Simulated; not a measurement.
# SiN2H6O (SMILES N[SiH](N)O) at BCCD(T)/def2-SVP

What is the energy change on altering one bond length of SiN2H6O at BCCD(T)/def2-SVP? 

Program for the calculation: unnamed code.

86 further runs of the same task are left out: 86 set aside as unsound or not needed. Runs told in other sessions of the task aren't counted.

## 1. The structure to begin with

The species is SiN2H6O (10 atoms), meant as a singlet with charge 0. As SMILES, `N[SiH](N)O`. The shape is that of a PBE0-D4/def2-TZVP optimisation. This is one conformer, not always the lowest.

Bond lengths: N1–Si2 1.713 Å, Si2–N3 1.706 Å, Si2–O4 1.648 Å, N1–H5 1.007 Å, N1–H6 1.007 Å, Si2–H7 1.482 Å, N3–H8 1.007 Å, N3–H9 1.006 Å, O4–H10 0.959 Å. Some angles: N1–Si2–N3 104.7°, N1–Si2–O4 106.6°, N3–Si2–O4 119.3°, N1–Si2–H7 118.9°, N3–Si2–H7 106.1°, O4–Si2–H7 102.2°, Si2–N1–H5 119.8°, Si2–N1–H6 119.6°, Si2–N3–H8 121.6°, Si2–N3–H9 120.9°.

## 2. A single-point energy at BCCD(T)/def2-SVP

molecule.yaml

```yaml
crystal:
  periodic: [false, false, false]
  atoms:
    - {symbol: N, position_ang: [-0.775500, 1.215500, -0.137800]}
    - {symbol: Si, position_ang: [0.492300, 0.085700, 0.087100]}
    - {symbol: "N", position_ang: [-0.248600, -1.249800, 0.847400]}
    - {symbol: O, position_ang: [1.206700, -0.118300, -1.384200]}
    - {symbol: H, position_ang: [-0.620700, 2.036300, -0.700200]}
    - {symbol: H, position_ang: [-1.413200, 1.405300, 0.618200]}
    - {symbol: H, position_ang: [1.642700, 0.459500, 0.944000]}
    - {symbol: H, position_ang: [-1.123500, -1.625000, 0.519700]}
    - {symbol: H, position_ang: [0.302300, -1.942900, 1.325300]}
    - {symbol: H, position_ang: [0.620800, -0.317400, -2.116600]}
basis:
  gaussian: {orbitals: def2-SVP}
correlation: {method: bccd_t, frozen_orbitals: {H: 0, "N": 1, O: 1, Si: 5}}
accuracy: high
scf: {omitted_lower_state_checks: [cluster_reference, increment]}
```

Run with:

```console
$ dft run molecule.yaml --threads 1 --pin off --max-ram 3480MiB --events-out events.jsonl --progress --plain --runs-dir runs
```

Log, shortened:

```text
Warning: RAYON_NUM_THREADS=1 ignored (pool sized by the plan → 1); use --threads N
Functional definition: HF
  name "HF"
[...]
2071 factors; integrals over basis functions are off by at most 3.4e-9 eV
[...]
mean field -12954.34593080 eV, -476.0634321860 hartree, gradient 2.2e-8 eV, S^2 0.000000; 0 other end points of the search recorded, 0 dependent functions left out
8 core orbitals not correlated: weight in the atoms' cores, before any rotation towards them, 1.000 or more for the frozen orbitals, at most 0.000 for the correlated occupied ones
reference -12954.34593080 eV, -476.0634321860 hartree; 13, 13 occupied and 69, 69 virtual orbitals, 2071 factors
second order -17.04048123 eV of doubles, -0.00000000 eV of singles
cycle   1  -17.57874118 eV  change   -5.4e-1 eV  update   8.0e-2
[...]
cycle  20  -18.00728022 eV  change    1.6e-9 eV  update   1.9e-9
perturbative correction -0.42911706 eV, -0.0157697612 hartree
Total energy: -12972.78232808 eV, -476.7409572894 hartree
Checks for a lower state left out: cluster_reference, increment
```

It took 35 s on 1 thread of Arm Neoverse V1, shared host; peak memory 0.76 GiB.

## 3. The distorted shape, same level

input.yaml

```yaml
crystal:
  periodic: [false, false, false]
  atoms:
    - {symbol: N, position_ang: [-0.664382, 1.415795, -0.251828]}
    - {symbol: Si, position_ang: [0.603418, 0.285995, -0.026928]}
    - {symbol: "N", position_ang: [-0.248600, -1.249800, 0.847400]}
    - {symbol: O, position_ang: [1.317818, 0.081995, -1.498228]}
    - {symbol: H, position_ang: [-0.509582, 2.236595, -0.814228]}
    - {symbol: H, position_ang: [-1.302082, 1.605595, 0.504172]}
    - {symbol: H, position_ang: [1.753818, 0.659795, 0.829972]}
    - {symbol: H, position_ang: [-1.123500, -1.625000, 0.519700]}
    - {symbol: H, position_ang: [0.302300, -1.942900, 1.325300]}
    - {symbol: H, position_ang: [0.731918, -0.117105, -2.230628]}
basis:
  gaussian:
    orbitals: def2-SVP
magnetization:
  spin_polarized: false
correlation:
  method: bccd_t
  frozen_orbitals: {H: 0, "N": 1, O: 1, Si: 5}
accuracy: high
scf:
  omitted_lower_state_checks: [cluster_reference, increment]
```

Run with:

```console
$ dft run input.yaml --threads 1 --pin off --max-ram 3480MiB --events-out events.jsonl --progress --plain --runs-dir runs
```

Log, shortened:

```text
Warning: RAYON_NUM_THREADS=1 ignored (pool sized by the plan → 1); use --threads N
[... 2 set-up lines as earlier in the session ...]
[...]
2058 factors; integrals over basis functions are off by at most 3.9e-9 eV
[...]
mean field -12953.68407480 eV, -476.0391094265 hartree, gradient 1.4e-8 eV, S^2 0.000000; 0 other end points of the search recorded, 0 dependent functions left out
8 core orbitals not correlated: weight in the atoms' cores, before any rotation towards them, 1.000 or more for the frozen orbitals, at most 0.000 for the correlated occupied ones
reference -12953.68407480 eV, -476.0391094265 hartree; 13, 13 occupied and 69, 69 virtual orbitals, 2058 factors
second order -17.10665838 eV of doubles, -0.00000000 eV of singles
cycle   1  -17.62289882 eV  change   -5.2e-1 eV  update   8.5e-2
[...]
cycle  20  -18.07354220 eV  change   5.1e-10 eV  update   2.3e-9
perturbative correction -0.44943101 eV, -0.0165162849 hartree
Total energy: -12972.20704801 eV, -476.7198161366 hartree
Checks for a lower state left out: cluster_reference, increment
```

Run time: 34 s. Hardware: 1 thread of Arm Neoverse V1, shared host; peak memory 0.76 GiB.

## 4. Outcome

Level: BCCD(T)/def2-SVP, 8 core orbitals frozen.

| quantity | value |
| --- | --- |
| first shape: total energy | -476.74096 Eh |
| first shape: correlation energy (8 core orbitals frozen) | -677.5 mEh |
| first shape: (T) correction | -15.77 mEh |
| distorted shape: total energy | -476.71982 Eh |
| distorted shape: correlation energy (8 core orbitals frozen) | -680.7 mEh |
| distorted shape: (T) correction | -16.52 mEh |
| energy change with the Si2–N3 bond stretched from 1.706 to 1.962 Å | 0.575 eV |

With the Si2–N3 bond stretched from 1.706 to 1.962 Å the energy rises by 0.58 eV (13.3 kcal/mol). The first shape isn't relaxed at this level, so the change isn't measured from a minimum. The triples (first shape) make up 2.3 % of the correlation energy. The triples (distorted shape) make up 2.4 % of the correlation energy.
